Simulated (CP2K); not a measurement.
**C5H10O2 (ethyl propionate): a first try and a second**

Aim: energy and gradient of C5H10O2 (ethyl propionate) at IPEA1-xTB.

The calculation is run with CP2K 2026.2.

3 further runs of the same task are left out: 3 set aside as unsound or not needed.

### 1 The molecule

C5H10O2: 17 atoms, total charge 0, spin state singlet. SMILES: `CCOC(=O)CC`. The coordinates come from a GFN2-xTB relaxation. This is one conformer, not always the lowest.

Bond lengths: C1–C2 1.522 Å, C2–O3 1.429 Å, O3–C4 1.340 Å, C4–O5 1.201 Å, C4–C6 1.513 Å, C6–C7 1.521 Å, C1–H8 1.087 Å, C1–H9 1.087 Å, C1–H10 1.086 Å, C2–H11 1.095 Å, C2–H12 1.092 Å, C6–H13 1.092 Å, C6–H14 1.092 Å, C7–H15 1.087 Å, C7–H16 1.087 Å, C7–H17 1.087 Å. Some angles: C1–C2–O3 111.4°, C2–O3–C4 117.2°, O3–C4–O5 124.0°, O3–C4–C6 110.3°, O5–C4–C6 125.7°, C4–C6–C7 111.8°, C1–C2–H11 110.2°, C1–C2–H12 111.1°, O3–C2–H11 108.9°, O3–C2–H12 105.1°.

### 2 The input as first written

The input, calc.inp:

```
&FORCE_EVAL
  METHOD QS
  &DFT
    CHARGE 0
    MULTIPLICITY 1
    &QUICKSTEP
      METHOD XTB
      EPS_DEFAULT 1.0E-10
      &XTB
        GFN_TYPE TBLITE
        &TBLITE
          METHOD IPEA1
        &END TBLITE
        CHECK_ATOMIC_CHARGES F
      &END XTB
    &END QS
    &POISSON
      PERIODIC NONE
      POISSON_SOLVER ANALYTIC
    &END POISSON
    &SCF
      SCF_GUESS ATOMIC
      EPS_SCF 1.0E-07
      MAX_SCF 150
      ADDED_MOS 8
      &DIAGONALIZATION
        ALGORITHM STANDARD
      &END DIAGONALIZATION
      &MIXING
        METHOD DIRECT_P_MIXING
        ALPHA 0.4
      &END MIXING
    &END SCF
    &PRINT
      &MOMENTS
        PERIODIC F
        REFERENCE COM
        MAX_MOMENT 1
      &END MOMENTS
      &MO ON
        ENERGIES T
        OCCUPATION_NUMBERS T
        NDIGITS 6
        &EACH
          QS_SCF 0
        &END EACH
        ADD_LAST NUMERIC
      &END MO
      &HIRSHFELD OFF
      &END HIRSHFELD
    &END PRINT
  &END DFT
  &SUBSYS
    &CELL
      ABC [angstrom] 16.9 15 17.9
      PERIODIC NONE
    &END CELL
    &COORD
      SCALED T
      C    0.56957574   0.46789733   0.37482765
      C    0.60442189   0.45788133   0.45279525
      O    0.54443787   0.43925267   0.50681983
      C    0.50572604   0.50904333   0.53597682
      O    0.51944793   0.58539133   0.52037179
      C    0.44375799   0.47750800   0.59096788
      C    0.39918757   0.55509867   0.62599022
      H    0.53699763   0.40813067   0.35945670
      H    0.52965858   0.52472533   0.37329413
      H    0.61688580   0.47861533   0.33475447
      H    0.63535148   0.51905800   0.46901313
      H    0.64487929   0.40121533   0.45556899
      H    0.47363195   0.43772067   0.63354218
      H    0.40343491   0.43320267   0.56107514
      H    0.43998817   0.59878467   0.65534218
      H    0.36975858   0.59406933   0.58300754
      H    0.35512071   0.53077133   0.66524553
    &END COORD
  &END SUBSYS
  &PRINT
    &FORCES ON
    &END FORCES
  &END PRINT
&END FORCE_EVAL

&GLOBAL
  PROJECT calc
  RUN_TYPE ENERGY_FORCE
  PRINT_LEVEL MEDIUM
&END GLOBAL
```

Command:

```bash
$ OMP_NUM_THREADS=1 cp2k.psmp -i calc.inp -o calc.out
```

What it wrote:

```text
Possible matches for unknown subsection

 QUICKSTEP

   keyword UKS in section %__ROOT__%FORCE_EVAL%DFT score:  104
   keyword MULTIP in section %__ROOT__%FORCE_EVAL%DFT score:  104
   keyword ROKS in section %__ROOT__%FORCE_EVAL%DFT score:  103
   enum MULLIKEN in section %__ROOT__%FORCE_EVAL%DFT for keyword PLUS_U_METHOD score:  103
   keyword SUBCELLS in section %__ROOT__%FORCE_EVAL%DFT score:  103

 *******************************************************************************
 *   ___                                                                       *
 *  /   \                                                                      *
 * [ABORT]                                                                     *
 *  \___/               unknown subsection QUICKSTEP of section DFT            *
 *    |                                                                        *
 *  O/|                                                                        *
 * /| |                                                                        *
 * / \                                               input/input_parsing.F:192 *
 *******************************************************************************

 ===== Routine Calling Stack =====

            4 section_vals_parse
            3 section_vals_parse
            2 section_vals_parse
            1 read_input
```

Wall time 1.2 s (1 thread of Intel Xeon Platinum 8488C (Sapphire Rapids), shared host); peak memory 0.17 GiB.

### 3 Diagnosis

The program refused the input.

The log says `\___/               unknown subsection QUICKSTEP of section DFT`. What is wrong: unknown section.

### 4 The mended input

The input, job.inp:

```
&GLOBAL
  PROJECT job
  RUN_TYPE ENERGY_FORCE
  PRINT_LEVEL MEDIUM
&END GLOBAL

&FORCE_EVAL
  METHOD QS
  &DFT
    &QS
      METHOD XTB
      EPS_DEFAULT 1.0E-10
      &XTB
        GFN_TYPE TBLITE
        &TBLITE
          METHOD IPEA1
        &END TBLITE
        CHECK_ATOMIC_CHARGES F
      &END XTB
    &END QS
    &POISSON
      PERIODIC NONE
      POISSON_SOLVER ANALYTIC
    &END POISSON
    &SCF
      SCF_GUESS ATOMIC
      EPS_SCF 1.0E-07
      MAX_SCF 150
      ADDED_MOS 8
      &DIAGONALIZATION
        ALGORITHM STANDARD
      &END DIAGONALIZATION
      &MIXING
        METHOD DIRECT_P_MIXING
        ALPHA 0.4
      &END MIXING
    &END SCF
    &PRINT
      &MOMENTS
        PERIODIC F
        REFERENCE COM
        MAX_MOMENT 1
      &END MOMENTS
      &MO ON
        ENERGIES T
        OCCUPATION_NUMBERS T
        NDIGITS 6
        &EACH
          QS_SCF 0
        &END EACH
        ADD_LAST NUMERIC
      &END MO
      &HIRSHFELD OFF
      &END HIRSHFELD
    &END PRINT
  &END DFT
  &SUBSYS
    &CELL
      ABC 16.9 15 17.9
      PERIODIC NONE
    &END CELL
    &COORD
      SCALED T
      C    0.56957574   0.46789733   0.37482765
      C    0.60442189   0.45788133   0.45279525
      O    0.54443787   0.43925267   0.50681983
      C    0.50572604   0.50904333   0.53597682
      O    0.51944793   0.58539133   0.52037179
      C    0.44375799   0.47750800   0.59096788
      C    0.39918757   0.55509867   0.62599022
      H    0.53699763   0.40813067   0.35945670
      H    0.52965858   0.52472533   0.37329413
      H    0.61688580   0.47861533   0.33475447
      H    0.63535148   0.51905800   0.46901313
      H    0.64487929   0.40121533   0.45556899
      H    0.47363195   0.43772067   0.63354218
      H    0.40343491   0.43320267   0.56107514
      H    0.43998817   0.59878467   0.65534218
      H    0.36975858   0.59406933   0.58300754
      H    0.35512071   0.53077133   0.66524553
    &END COORD
  &END SUBSYS
  &PRINT
    &FORCES ON
    &END FORCES
  &END PRINT
&END FORCE_EVAL
```

Command:

```bash
$ OMP_NUM_THREADS=1 cp2k.psmp -i job.inp > job.out 2>&1
```

What it wrote:

```text
CP2K| version string:                                       CP2K version 2026.2
[...]
 GLOBAL| Method name                                                        CP2K
[...]
 GLOBAL| Run type                                                   ENERGY_FORCE
[...]
                             - Atoms:                                         17
[...]
                             - Spherical basis functions:                     55
[...]
 Number of electrons:                                                         42
[...]
  *** SCF run converged in    23 steps ***
[...]
  Fermi energy:                                                -0.25363622382763
[...]
 TB_DIPOLE| Moment [Debye]         -0.07997139      -1.64077334      -0.17730850
 TB_DIPOLE| Derivative [a.u.]       0.00000000       0.00000000       0.00000000
[...]
 ENERGY| Total FORCE_EVAL ( QS ) energy [hartree]            -27.223261629036433
 FORCES| Atomic forces [hartree/bohr]
 FORCES|   Atom     x               y               z               |f|
 FORCES|      1 -1.72605941E-03  1.11791034E-04  6.69142544E-03   6.91136403E-03
 FORCES|      2 -3.66281419E-03 -1.35588343E-03  5.88087721E-03   7.05969861E-03
 FORCES|      3 -4.16896559E-03  1.01248653E-02 -2.05105410E-03   1.11400177E-02
 FORCES|      4  7.37085280E-03 -1.00079047E-02 -5.22446571E-03   1.34826804E-02
 FORCES|      5 -1.44085152E-03  3.92366748E-03  3.50503130E-04   4.19452882E-03
 FORCES|      6 -1.45121200E-03 -1.85648214E-03  1.52083524E-03   2.80454667E-03
 FORCES|      7  3.95554258E-03 -2.38201233E-03 -3.42828842E-03   5.75095308E-03
 FORCES|      8 -1.38519881E-03 -3.01804635E-03 -1.37613154E-03   3.59459560E-03
 FORCES|      9 -1.81466003E-03  2.22928629E-03 -3.50466537E-04   2.89577886E-03
 FORCES|     10  3.93990552E-03  1.69639153E-04 -2.35606776E-03   4.59376623E-03
 FORCES|     11  2.35088063E-03 -2.04003782E-03 -1.98096313E-03   3.68952693E-03
 FORCES|     12  2.43902849E-03  1.74352925E-03 -1.65007138E-03   3.42220540E-03
 FORCES|     13 -7.57464820E-04  1.43342964E-04  1.60221914E-03   1.77803440E-03
[...]
```

Run time: 1.1 s. Hardware: 1 thread of Intel Xeon Platinum 8488C (Sapphire Rapids), shared host; peak memory 0.19 GiB.

### 5 Results

At IPEA1-xTB:

```
                                 quantity         value
                             total energy  -27.22326 Eh
dipole moment (from atomic charges alone)        1.65 D
                              HOMO energy     -12.10 eV
                              LUMO energy      -6.02 eV
                            HOMO–LUMO gap       6.08 eV
                 largest force on an atom    0.693 eV/Å
```

In words: The dipole comes from point charges on the atoms alone, without atomic dipoles, so it is partial. The largest force is 0.69 eV/Å: the shape isn't a stationary point for this species at this level.
